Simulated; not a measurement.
# Cu3Sb2: one candidate of a structure search, part 2 of 4

The task: take a trial cell of Cu3Sb2 to zero force and stress.

DFT PBE, scalar-relativistic, plane waves, PAW.

## Step 3: Rough relaxation on the coarse mesh

input.yaml reads:

```yaml
crystal:
  lattice:
    - [5.77821898, 0.0, 0.0]
    - [-2.88910949, 5.00408443, 0.0]
    - [0.0, 0.0, 4.02387425]
  atoms:
    - { symbol: Cu, position: [0.33333333, 0.66666667, 0.0] }
    - { symbol: Cu, position: [0.66666667, 0.33333333, 0.0] }
    - { symbol: Cu, position: [0.0, 0.0, 0.0] }
    - { symbol: Sb, position: [0.33333333, 0.66666667, 0.5] }
    - { symbol: Sb, position: [0.66666667, 0.33333333, 0.5] }
basis:
  ecutwfc: 420
kpoints:
  mp_grid: { grid: [3, 3, 4] }
hamiltonian:
  xc: pbe
scf:
  occupations: { method: gaussian, width: 0.1 }
  lower_state_search: "off"
output:
  forces: true
  stress: true
  eigenvalues: true
relax:
  adjacent_minimum: "off"
  f_tol: 0.04
  max_steps: 70
  cell: { stress_tol: 0.4 }
```

The run is started by

```bash
dft run input.yaml --threads 1 --pin off --max-ram 2048MiB --backend cpu --events-out ev --progress --plain --runs-dir out
```

The log of the run:

```text
Warning: RAYON_NUM_THREADS=1 ignored (pool sized by the plan → 1); use --threads N
Engine: dft, aarch64-unknown-linux-gnu
Pseudopotentials: kind: paw
Pseudopotential: Cu, paw, valence charge 19, recommended cutoff 420 eV (normal), Cu.paw
Pseudopotential: Sb, paw, valence charge 15, recommended cutoff 420 eV (normal), Sb.paw
Functional definition: PBE
  parameter kappa = 0.804
  parameter beta = 0.06672455060314922
  exchange = pbe_x(kappa = kappa, mu = beta*pi^2/3)
  correlation = pbe_c(beta = beta)
Crystal: 5 atoms, lattice volume = 116.349 Å³
Basis set: ecut = 420 eV, 2305 PW (Γ), exchange–correlation on 80×80×54 points (8 copies of the dense FFT grid, shifted against one another)
Bands: 53, of which v1, the nominal top of the filled ones, is band 44 counted from 1 (43 counted from 0)
Symmetry: 24 space group operations
Space group: P6/mmm (ITA 191), of the structure as read, at distance tolerance 4.9e-5 Å
k-points: 9 of 36
Non-local potential: Cu, projectors of the file, l = 0: 3, l = 1: 2, l = 2: 3, l = 3: 1
Non-local potential: Sb, projectors of the file, l = 0: 2, l = 1: 2, l = 2: 2, l = 3: 2
PAW form: soft (Blöchl's): semilocal exchange-correlation on the pseudo side does not see the compensation charge
PAW one-centre angular grid: Cu, 590 points (default); XC on 64 Gauss nodes
PAW one-centre angular grid: Sb, 590 points (default); XC on 64 Gauss nodes
Initial density: superposition of atomic densities (neutral atoms: chi_scale 0, normalization atom), corrected by the library's trained network
Initial wavefunctions: pseudopotential atomic-orbital guess
Functional: x = pbe(κ = 0.804, μ = 0.2195149727645171), c = pbe(β = 0.06672455060314922)
SCF iter   1: F=—  HF=-32834.235628 eV  |F-HF|=—  |Δ(HF+E_count)|=         —  Δρ=4.30e-3  dr2=4.54e-2  ethr=1.77e-3  ⟨swp⟩=7.8  Hψ=1945  notcnv=0  defer=2
preconditioner: auto → LDOS  [insulator: Δε(μ)=0.209 eV  Ē_g=8.052 eV  σ=0.100 eV  W_gap=0.76  n_scr=32 (ndim 8)  ℏωp=22.6 eV  f_vac=0.047  D(μ)=3.92/eV (n_scr^D=26)  ε∞_Penn≈8.9  β→1.0]
SCF iter   2: F=—  HF=-32834.229779 eV  |F-HF|=—  |Δ(HF+E_count)|=   5.85e-3  Δρ=5.88e-3  dr2=3.66e-2  ethr=5.22e-5  ⟨swp⟩=2.0  Hψ=810  notcnv=0  defer=9
SCF iter   3: F=—  HF=-32834.231472 eV  |F-HF|=—  |Δ(HF+E_count)|=   1.69e-3  Δρ=6.99e-3  dr2=3.01e-2  ethr=4.20e-5  ⟨swp⟩=2.0  Hψ=883  notcnv=0  defer=9
SCF iter   4: F=—  HF=-32834.224369 eV  |F-HF|=—  |Δ(HF+E_count)|=   7.10e-3  Δρ=9.22e-4  dr2=2.72e-3  ethr=3.46e-5  ⟨swp⟩=2.1  Hψ=885  notcnv=0  defer=6
SCF iter   5: F=—  HF=-32834.224139 eV  |F-HF|=—  |Δ(HF+E_count)|=   2.30e-4  Δρ=1.22e-3  dr2=1.59e-3  ethr=3.13e-6  ⟨swp⟩=2.0  Hψ=603  notcnv=0  defer=6
SCF iter   6: F=—  HF=-32834.223865 eV  |F-HF|=—  |Δ(HF+E_count)|=   2.74e-4  Δρ=2.59e-4  dr2=1.10e-4  ethr=1.83e-6  ⟨swp⟩=2.0  Hψ=571  notcnv=0  defer=6
SCF iter   7: F=—  HF=-32834.223855 eV  |F-HF|=—  |Δ(HF+E_count)|=   9.69e-6  Δρ=6.49e-5  dr2=6.03e-6  ethr=1.26e-7  ⟨swp⟩=2.0  Hψ=616  notcnv=0  defer=6
SCF iter   8: F=—  HF=-32834.223854 eV  |F-HF|=—  |Δ(HF+E_count)|=   1.40e-6  Δρ=3.44e-5  dr2=1.06e-6  ethr=6.93e-9  ⟨swp⟩=2.0  Hψ=656  notcnv=0  defer=6
SCF iter   9: F=-32834.223854 eV  HF=-32834.223854 eV  |F-HF|=1.46e-8  |Δ(HF+E_count)|=   1.22e-7  Δρ=6.52e-6  dr2=3.87e-8  ethr=1.15e-10  ⟨swp⟩=9.8  Hψ=2197  notcnv=0
SCF 1 converged in 9 iterations: F = -32834.223854 eV  dr2 = 3.87e-8
relax step   1: F+E_penalty+E_count = -32834.22385374 eV  Δ(F+E_penalty+E_count) = +0.000e0 eV  max|allowed force component| = 2.475e-16 eV/Å  Δτ_max = 0.0000 Å  P = +32.060 GPa  Ω = 116.349 Å³  (9 SCF iters, dr2 threshold 1.00e-7 eV, accepted)
Crystal: 5 atoms, lattice volume = 121.303 Å³
Basis set: ecut = 420 eV, 2355 PW (Γ), exchange–correlation on 80×80×54 points (8 copies of the dense FFT grid, shifted against one another)
Initial density: handed on by an earlier stage of this run
Initial wavefunctions: those handed on with the density
iter 1 solved again at ethr=7.41e-5 eV; its pass at ethr=3.10e-3 eV (dr2=6.44e-2 eV) is discarded
SCF iter   1: F=—  HF=-32837.210008 eV  |F-HF|=—  |Δ(HF+E_count)|=         —  Δρ=7.13e-3  dr2=6.46e-2  ethr=7.41e-5  ⟨swp⟩=1.9  Hψ=2552  notcnv=0
preconditioner: auto → LDOS  [insulator: Δε(μ)=0.138 eV  Ē_g=7.760 eV  σ=0.100 eV  W_gap=0.60  n_scr=32 (ndim 8)  ℏωp=22.1 eV  f_vac=0.053  D(μ)=4.70/eV (n_scr^D=44)  ε∞_Penn≈9.1  β→1.0]
SCF iter   2: F=—  HF=-32837.208798 eV  |F-HF|=—  |Δ(HF+E_count)|=   1.21e-3  Δρ=8.52e-3  dr2=4.69e-2  ethr=7.41e-5  ⟨swp⟩=2.0  Hψ=922  notcnv=0
SCF iter   3: F=—  HF=-32837.205302 eV  |F-HF|=—  |Δ(HF+E_count)|=   3.50e-3  Δρ=5.75e-3  dr2=2.96e-2  ethr=5.39e-5  ⟨swp⟩=2.0  Hψ=948  notcnv=0  defer=8
SCF iter   4: F=—  HF=-32837.199772 eV  |F-HF|=—  |Δ(HF+E_count)|=   5.53e-3  Δρ=1.64e-3  dr2=3.08e-3  ethr=3.41e-5  ⟨swp⟩=2.0  Hψ=532  notcnv=0  defer=8
SCF iter   5: F=—  HF=-32837.199294 eV  |F-HF|=—  |Δ(HF+E_count)|=   4.78e-4  Δρ=1.21e-3  dr2=2.17e-3  ethr=3.54e-6  ⟨swp⟩=2.0  Hψ=785  notcnv=0  defer=8
SCF iter   6: F=—  HF=-32837.199054 eV  |F-HF|=—  |Δ(HF+E_count)|=   2.40e-4  Δρ=6.39e-4  dr2=6.38e-4  ethr=2.49e-6  ⟨swp⟩=1.8  Hψ=477  notcnv=0  defer=8
SCF iter   7: F=—  HF=-32837.198959 eV  |F-HF|=—  |Δ(HF+E_count)|=   9.54e-5  Δρ=1.04e-4  dr2=2.08e-5  ethr=7.33e-7  ⟨swp⟩=1.8  Hψ=524  notcnv=0  defer=8
SCF iter   8: F=—  HF=-32837.198936 eV  |F-HF|=—  |Δ(HF+E_count)|=   2.27e-5  Δρ=6.36e-5  dr2=3.18e-6  ethr=2.39e-8  ⟨swp⟩=2.0  Hψ=638  notcnv=0  defer=8
SCF iter   9: F=-32837.198936 eV  HF=-32837.198936 eV  |F-HF|=1.33e-7  |Δ(HF+E_count)|=   1.55e-7  Δρ=1.54e-5  dr2=1.97e-7  ethr=5.75e-10  ⟨swp⟩=8.1  Hψ=2148  notcnv=0
SCF 2 converged in 9 iterations: F = -32837.198936 eV  dr2 = 1.97e-7
relax step   2: F+E_penalty+E_count = -32837.19893585 eV  Δ(F+E_penalty+E_count) = -2.975e0 eV  max|allowed force component| = 1.638e-16 eV/Å  Δτ_max = 0.0000 Å  P = +18.100 GPa  Ω = 121.303 Å³  energy of the carried Pulay correction = -2.896e-3 eV  (9 SCF iters, dr2 threshold 5.00e-7 eV, accepted)
Crystal: 5 atoms, lattice volume = 124.357 Å³
Basis set: ecut = 420 eV, 2403 PW (Γ), exchange–correlation on 80×80×54 points (8 copies of the dense FFT grid, shifted against one another)
iter 1 solved again at ethr=7.56e-5 eV; its pass at ethr=3.10e-3 eV (dr2=6.58e-2 eV) is discarded
SCF iter   1: F=—  HF=-32839.030729 eV  |F-HF|=—  |Δ(HF+E_count)|=         —  Δρ=7.30e-3  dr2=6.54e-2  ethr=7.56e-5  ⟨swp⟩=1.7  Hψ=2542  notcnv=0
preconditioner: auto → LDOS  [metal: Δε(μ)=0.163 eV  Ē_g=7.486 eV  σ=0.100 eV  W_gap=0.50  n_scr=32 (ndim 8)  ℏωp=21.8 eV  f_vac=0.056  D(μ)=5.22/eV (n_scr^D=44)  β→1.0]
SCF iter   2: F=—  HF=-32839.024986 eV  |F-HF|=—  |Δ(HF+E_count)|=   5.74e-3  Δρ=7.23e-3  dr2=4.12e-2  ethr=7.51e-5  ⟨swp⟩=2.0  Hψ=907  notcnv=0
SCF iter   3: F=—  HF=-32839.019382 eV  |F-HF|=—  |Δ(HF+E_count)|=   5.60e-3  Δρ=3.96e-3  dr2=1.16e-2  ethr=4.74e-5  ⟨swp⟩=2.0  Hψ=911  notcnv=0  defer=1
SCF iter   4: F=—  HF=-32839.017525 eV  |F-HF|=—  |Δ(HF+E_count)|=   1.86e-3  Δρ=2.03e-3  dr2=5.03e-3  ethr=1.33e-5  ⟨swp⟩=2.0  Hψ=828  notcnv=0  defer=1
SCF iter   5: F=—  HF=-32839.016785 eV  |F-HF|=—  |Δ(HF+E_count)|=   7.40e-4  Δρ=6.88e-4  dr2=1.06e-3  ethr=5.78e-6  ⟨swp⟩=2.0  Hψ=594  notcnv=0  defer=1
SCF iter   6: F=—  HF=-32839.016703 eV  |F-HF|=—  |Δ(HF+E_count)|=   8.15e-5  Δρ=5.20e-4  dr2=3.95e-4  ethr=1.22e-6  ⟨swp⟩=1.1  Hψ=458  notcnv=0  defer=1
SCF iter   7: F=—  HF=-32839.016727 eV  |F-HF|=—  |Δ(HF+E_count)|=   2.38e-5  Δρ=1.09e-4  dr2=1.92e-5  ethr=4.54e-7  ⟨swp⟩=1.9  Hψ=540  notcnv=0  defer=1
SCF iter   8: F=—  HF=-32839.016725 eV  |F-HF|=—  |Δ(HF+E_count)|=   2.00e-6  Δρ=2.75e-5  dr2=1.03e-6  ethr=2.21e-8  ⟨swp⟩=2.0  Hψ=632  notcnv=0  defer=1
SCF iter   9: F=-32839.016725 eV  HF=-32839.016725 eV  |F-HF|=4.13e-9  |Δ(HF+E_count)|=   1.39e-7  Δρ=1.22e-5  dr2=1.17e-7  ethr=5.75e-10  ⟨swp⟩=9.9  Hψ=2250  notcnv=0
SCF 3 converged in 9 iterations: F = -32839.016725 eV  dr2 = 1.17e-7
relax step   3: F+E_penalty+E_count = -32839.01672503 eV  Δ(F+E_penalty+E_count) = -1.818e0 eV  max|allowed force component| = 1.494e-16 eV/Å  Δτ_max = 0.0000 Å  P = +8.754 GPa  Ω = 124.357 Å³  energy of the carried Pulay correction = -4.950e-3 eV  (9 SCF iters, dr2 threshold 5.00e-7 eV, accepted)
[... from here on, the SCF cycles and remarks between the steps are left out ...]
relax step   4: F+E_penalty+E_count = -32840.17843981 eV  Δ(F+E_penalty+E_count) = -1.162e0 eV  max|allowed force component| = 2.040e-16 eV/Å  Δτ_max = 0.0000 Å  P = +3.081 GPa  Ω = 123.199 Å³  energy of the carried Pulay correction = -5.251e-3 eV  (9 SCF iters, dr2 threshold 5.00e-7 eV, accepted)
relax step   5: F+E_penalty+E_count = -32841.03106595 eV  Δ(F+E_penalty+E_count) = -8.526e-1 eV  max|allowed force component| = 2.410e-16 eV/Å  Δτ_max = 0.0000 Å  P = +0.634 GPa  Ω = 115.328 Å³  energy of the carried Pulay correction = -2.568e-3 eV  (10 SCF iters, dr2 threshold 5.00e-7 eV, accepted)
relax step   6: F+E_penalty+E_count = -32841.54277452 eV  Δ(F+E_penalty+E_count) = -5.117e-1 eV  max|allowed force component| = 3.844e-16 eV/Å  Δτ_max = 0.0000 Å  P = +0.391 GPa  Ω = 106.798 Å³  energy of the carried Pulay correction = +8.418e-4 eV  (9 SCF iters, dr2 threshold 5.00e-7 eV, accepted)
relax step   7: F+E_penalty+E_count = -32841.66368953 eV  Δ(F+E_penalty+E_count) = -1.209e-1 eV  max|allowed force component| = 2.965e-16 eV/Å  Δτ_max = 0.0000 Å  P = -2.953 GPa  Ω = 105.171 Å³  energy of the carried Pulay correction = +8.368e-4 eV  (9 SCF iters, dr2 threshold 5.00e-7 eV, accepted)
relax step   8: F+E_penalty+E_count = -32841.60333762 eV  Δ(F+E_penalty+E_count) = +6.035e-2 eV  max|allowed force component| = 1.857e-16 eV/Å  Δτ_max = 0.0000 Å  P = +4.915 GPa  Ω = 96.173 Å³  energy of the carried Pulay correction = +5.707e-3 eV  (9 SCF iters, dr2 threshold 5.00e-7 eV, rejected (line search))
relax step   9: F+E_penalty+E_count = -32841.69288846 eV  Δ(F+E_penalty+E_count) = -2.920e-2 eV  max|allowed force component| = 6.809e-16 eV/Å  Δτ_max = 0.0000 Å  P = +0.024 GPa  Ω = 102.277 Å³  energy of the carried Pulay correction = +2.527e-3 eV  (12 SCF iters, accepted)
relax step  10: F+E_penalty+E_count = -32841.69445950 eV  Δ(F+E_penalty+E_count) = -1.571e-3 eV  max|allowed force component| = 2.517e-16 eV/Å  Δτ_max = 0.0000 Å  P = -0.010 GPa  Ω = 101.873 Å³  energy of the carried Pulay correction = +2.668e-3 eV  (7 SCF iters, dr2 threshold 5.00e-7 eV, accepted)
relax step  11: F+E_penalty+E_count = -32842.01785095 eV  Δ(F+E_penalty+E_count) = -3.234e-1 eV  max|allowed force component| = 1.855e-16 eV/Å  Δτ_max = 0.0000 Å  P = +4.087 GPa  Ω = 101.873 Å³  stress off target by 1.18e1 GPa  SCF on the basis re-selected at this cell (its energy is not comparable with the rows above)  (12 SCF iters)
relax step  12: F+E_penalty+E_count = -32842.18612223 eV  Δ(F+E_penalty+E_count) = -1.683e-1 eV  max|allowed force component| = 3.187e-16 eV/Å  Δτ_max = 0.0000 Å  P = +2.394 GPa  Ω = 103.504 Å³  energy of the carried Pulay correction = -7.478e-4 eV  (8 SCF iters, dr2 threshold 5.00e-7 eV, accepted)
relax step  13: F+E_penalty+E_count = -32842.26160909 eV  Δ(F+E_penalty+E_count) = -7.549e-2 eV  max|allowed force component| = 4.073e-16 eV/Å  Δτ_max = 0.0000 Å  P = +0.694 GPa  Ω = 105.939 Å³  energy of the carried Pulay correction = -1.801e-3 eV  (8 SCF iters, dr2 threshold 5.00e-7 eV, accepted)
relax step  14: F+E_penalty+E_count = -32842.26380827 eV  Δ(F+E_penalty+E_count) = -2.199e-3 eV  max|allowed force component| = 3.842e-16 eV/Å  Δτ_max = 0.0000 Å  P = -0.056 GPa  Ω = 107.169 Å³  energy of the carried Pulay correction = -2.263e-3 eV  (6 SCF iters, dr2 threshold 5.00e-7 eV, accepted)
Basis set: ecut = 420 eV, 2053 PW (Γ), exchange–correlation on 64×64×80 points (8 copies of the dense FFT grid, shifted against one another)
iter 1 solved again at ethr=1.76e-7 eV; its pass at ethr=3.10e-3 eV (dr2=1.53e-4 eV) is discarded
SCF iter   1: F=—  HF=-32842.254209 eV  |F-HF|=—  |Δ(HF+E_count)|=         —  Δρ=1.02e-3  dr2=3.57e-5  ethr=1.76e-7  ⟨swp⟩=3.1  Hψ=3160  notcnv=0
preconditioner: auto → LDOS  [insulator: Δε(μ)=0.329 eV  Ē_g=7.590 eV  σ=0.100 eV  W_gap=0.75  n_scr=22 (ndim 8)  ℏωp=23.5 eV  f_vac=0.039  D(μ)=3.00/eV (n_scr^D=20)  ε∞_Penn≈10.6  β→1.0]
SCF iter   2: F=—  HF=-32842.265801 eV  |F-HF|=—  |Δ(HF+E_count)|=   1.16e-2  Δρ=2.41e-4  dr2=4.69e-5  ethr=4.11e-8  ⟨swp⟩=2.6  Hψ=773  notcnv=0
SCF iter   3: F=—  HF=-32842.265813 eV  |F-HF|=—  |Δ(HF+E_count)|=   1.27e-5  Δρ=2.48e-4  dr2=3.65e-5  ethr=4.11e-8  ⟨swp⟩=2.0  Hψ=849  notcnv=0
SCF iter   4: F=—  HF=-32842.265799 eV  |F-HF|=—  |Δ(HF+E_count)|=   1.44e-5  Δρ=5.47e-5  dr2=1.62e-6  ethr=4.11e-8  ⟨swp⟩=2.0  Hψ=589  notcnv=0
SCF iter   5: F=—  HF=-32842.265786 eV  |F-HF|=—  |Δ(HF+E_count)|=   1.30e-5  Δρ=2.23e-5  dr2=2.86e-7  ethr=1.86e-9  ⟨swp⟩=2.0  Hψ=564  notcnv=0
SCF iter   6: F=—  HF=-32842.265787 eV  |F-HF|=—  |Δ(HF+E_count)|=   6.17e-7  Δρ=8.33e-6  dr2=5.32e-8  ethr=3.29e-10  ⟨swp⟩=2.1  Hψ=675  notcnv=0
SCF iter   7: F=-32842.265787 eV  HF=-32842.265787 eV  |F-HF|=2.04e-10  |Δ(HF+E_count)|=   8.16e-9  Δρ=1.10e-6  dr2=1.28e-9  ethr=3.68e-12  ⟨swp⟩=4.3  Hψ=1949  notcnv=0
SCF 15 converged in 7 iterations: F = -32842.265787 eV  dr2 = 1.28e-9
relax step  15: F+E_penalty+E_count = -32842.26578664 eV  Δ(F+E_penalty+E_count) = -1.978e-3 eV  max|allowed force component| = 2.153e-16 eV/Å  Δτ_max = 0.0000 Å  P = -0.049 GPa  Ω = 107.169 Å³  stress off target by 1.47e-1 GPa  SCF on the basis re-selected at this cell (its energy is not comparable with the rows above)  (7 SCF iters)
basis re-selected at this cell: Δ(F+E_penalty+E_count) = -1.978e-3 eV, ΔP = +0.006 GPa vs the last step (what re-selecting the basis moved, of the pressure what is left beyond the Pulay correction that the steps carried, after the strain that the cell walked since its last selection, with what the two solves' SCF thresholds leave and, on support functions, any second-order correction that the steps lacked; it is no measure of the basis error at this ecutwfc). The dense FFT grid was sized anew with the basis: this SCF ran on 32×32×40 points, the steps before it on 36×36×36, so part of this shift can come from that change (see relax.cell in the input reference). This SCF's stress stands 1.47e-1 GPa from its target on what of the cell is left free (relax.cell.stress_tol is 4.00e-1 GPa) and its largest allowed force component is 2.15e-16 eV/Å (relax.f_tol is 4.00e-2 eV/Å): within both
SCF converged after 7 iterations
Free energy (F): -32842.265787 eV
Harris-Foulkes:  -32842.265787 eV  (|F-HF|=2.04e-10)
Internal energy: -32842.250803 eV  (E = F + TS)
E sigma→0 (E₀):  -32842.258295 eV
Entropy (-TS):   -0.014984 eV (-2.997 meV/atom)
Fermi energy:    10.756418 eV
--- Per-component energies (eV) ---
  E_band       = -1712.534661
  E_kinetic    = 1312.383757
  E_local      = -19251.035888  (includes V_loc(G=0)·N_el)
  E_nonlocal   = 1910.308575
  E_hartree    = 8610.718144
  E_xc         = -540.597773
  E_vxc        = -532.390217  (∫ρ·V_xc dr)
  E_paw        = -14154.909071  (= ΣΔE_a)
  E_vpaw       = -2373.238663  (= ΣTr[D̂ρ^β])
  E_aug_tail   = 0.000918  (compensation charges beyond the density's cutoff)
  E_ewald      = -10729.119465
  E_smearing   = -0.014984  (= −TS)
  E_closure    = -0.000000  (closes the sum)
  Σ components = -32842.265787   (vs F -32842.265787, Δ=0.00e0)
--- Forces (eV/Å), atoms counted from 1 ---
  atom   1  Cu     0.00000000    -0.00000000     0.00000000
  atom   2  Cu    -0.00000000     0.00000000     0.00000000
  atom   3  Cu     0.00000000     0.00000000     0.00000000
  atom   4  Sb     0.00000000     0.00000000     0.00000000
  atom   5  Sb     0.00000000    -0.00000000     0.00000000
  max |Σ_I F_I| component: 1.48e-16 eV/Å
--- Stress (GPa, compression-positive) ---
       -0.146820       0.000000       0.000000
        0.000000      -0.146820       0.000000
        0.000000       0.000000       0.145200
  P = ⅓ Tr σ = -0.0495 GPa (-0.495 kbar)
--- Band table (eV; the first three rows and the last of 9) ---
  k-point 0: bands = ["-101.5541", "-101.5518", "-100.8030", "-58.9884", "-58.9856", "-58.9124", "-58.9124", "-58.8969", "-58.8969", "-58.2438", "-58.2438", "-58.1066", "-18.8455", "-18.8455", "-18.7349", "-18.6902", "-18.6902", "-18.6858", "-18.6858", "-18.5779", "-18.5779", "-18.5226", "-1.7801", "4.8705", "5.8386", "6.3399", "7.1325", "7.1325", "8.0492", "8.0492", "8.0858", "8.0858", "8.3217", "8.3217", "8.3727", "8.3727", "8.4905", "8.8417", "8.8417", "8.9532", "9.1603", "9.2010", "9.2010", "11.4847", "11.4847", "11.7323", "14.0999", "15.6454", "15.6454", "16.3566", "16.3566", "16.4533", "17.1019"]
  k-point 1: bands = ["-101.5541", "-101.5518", "-100.8030", "-58.9884", "-58.9857", "-58.9124", "-58.9124", "-58.8969", "-58.8969", "-58.2438", "-58.2438", "-58.1066", "-18.8455", "-18.8455", "-18.7341", "-18.6902", "-18.6902", "-18.6858", "-18.6858", "-18.5779", "-18.5779", "-18.5218", "-1.6974", "4.5049", "5.0564", "7.0334", "7.0334", "7.0598", "8.1024", "8.1024", "8.1511", "8.1511", "8.3196", "8.3273", "8.3273", "8.4271", "8.4271", "8.8127", "8.8127", "9.1163", "9.1933", "9.1933", "9.9647", "11.7063", "11.7063", "11.8465", "14.3705", "14.7639", "14.7639", "15.4513", "15.4513", "15.4711", "17.7697"]
  k-point 2: bands = ["-101.5541", "-101.5518", "-100.8030", "-58.9884", "-58.9856", "-58.9124", "-58.9124", "-58.8969", "-58.8969", "-58.2438", "-58.2438", "-58.1066", "-18.8455", "-18.8455", "-18.7334", "-18.6901", "-18.6901", "-18.6858", "-18.6858", "-18.5778", "-18.5778", "-18.5210", "-1.6079", "3.8474", "5.2987", "6.9554", "6.9554", "7.1765", "7.7203", "8.1274", "8.1274", "8.1895", "8.1895", "8.2747", "8.2747", "8.6747", "8.6747", "8.6901", "8.6901", "9.1614", "9.1865", "9.1865", "11.9114", "11.9791", "11.9791", "12.4930", "13.2271", "14.2108", "14.2108", "14.7566", "14.7566", "15.1343", "15.8361"]
  k-point 8: bands = ["-101.5530", "-101.5530", "-100.8030", "-58.9870", "-58.9870", "-58.9138", "-58.9047", "-58.9047", "-58.8954", "-58.2439", "-58.2439", "-58.1066", "-18.9659", "-18.8279", "-18.8279", "-18.7034", "-18.6346", "-18.6346", "-18.5648", "-18.5631", "-18.5631", "-18.5575", "0.5242", "0.5242", "5.2692", "6.0671", "6.0671", "7.3051", "7.6636", "7.6636", "8.1557", "8.1557", "8.3081", "8.6034", "8.6055", "8.6055", "8.7379", "8.9354", "9.1254", "9.1716", "9.1716", "9.3031", "9.3031", "12.1472", "12.1472", "14.1624", "14.3172", "14.3172", "16.6728", "16.6728", "17.4281", "17.9677", "17.9677"]
--- Relaxed structure (13 steps of the walk, 12 accepted, 2 SCFs on fresh bases) ---
  F+E_penalty+E_count = -32842.26578664 eV   max|allowed force component| = 2.153e-16 eV/Å   (the final SCF, on the basis selected at the relaxed cell)
  cell:  # Å, volume = 107.1690 Å³
    - [4.763463843710944, 1.8236302780141863e-33, 0.0]
    - [-2.381731921855472, 4.125280698662343, 0.0]
    - [0.0, 0.0, 5.453721135642559]
  atoms:
    - { symbol: Cu, position: [0.3333333333333333, 0.6666666666666666, 0.0] }
    - { symbol: Cu, position: [0.6666666666666666, 0.3333333333333333, 0.0] }
    - { symbol: Cu, position: [-8.005931663994068e-34, -2.0462339686098836e-34, 0.0] }
    - { symbol: Sb, position: [0.3333333333333333, 0.6666666666666666, 0.5] }
    - { symbol: Sb, position: [0.6666666666666666, 0.3333333333333333, 0.5] }
```

Run time: 72 s. Hardware: 1 thread of Arm Neoverse V1, shared host; peak memory 0.39 GiB.

Step by step:

| step | E - E(step 1) (eV/cell) | largest force component (eV/Å) | pressure (GPa) | volume (Å³) |
| --- | --- | --- | --- | --- |
| 1 | 0.0000 | 0.0000 | 32.06 | 116.35 |
| 2 | -2.9751 | 0.0000 | 18.10 | 121.30 |
| 3 | -4.7929 | 0.0000 | 8.75 | 124.36 |
| 4 | -5.9546 | 0.0000 | 3.08 | 123.20 |
| 5 | -6.8072 | 0.0000 | 0.63 | 115.33 |
| 6 | -7.3189 | 0.0000 | 0.39 | 106.80 |
| 7 | -7.4398 | 0.0000 | -2.95 | 105.17 |
| 8 | -7.3795 | 0.0000 | 4.91 | 96.17 |
| 9 | -7.4690 | 0.0000 | 0.02 | 102.28 |
| 10 | -7.4706 | 0.0000 | -0.01 | 101.87 |
| 11 | -7.7940 | 0.0000 | 4.09 | 101.87 |
| 12 | -7.9623 | 0.0000 | 2.39 | 103.50 |
| 13 | -8.0378 | 0.0000 | 0.69 | 105.94 |
| 14 | -8.0400 | 0.0000 | -0.06 | 107.17 |
| 15 | -8.0419 | 0.0000 | -0.05 | 107.17 |

Step 1 is the start. Steps 11, 15 each repeat the geometry before them on a plane-wave basis chosen anew, so the energy can jump there without any move. Step 8 was tried and not accepted.

|  | before | after | change |
| --- | --- | --- | --- |
| a (Å) | 5.778 | 4.763 | -17.6 % |
| b (Å) | 5.778 | 4.763 | -17.6 % |
| c (Å) | 4.024 | 5.454 | +35.5 % |
| volume (Å³/atom) | 23.27 | 21.43 | -7.9 % |
| shortest distance (Å) | 2.012 | 2.727 | +35.5 % |
| space group (0.01 Å) | P6/mmm | P6/mmm | same |

Forces and stress were held to the start's 24 operations: a distortion of lower symmetry was not tested.

[end of part 2 of 4]
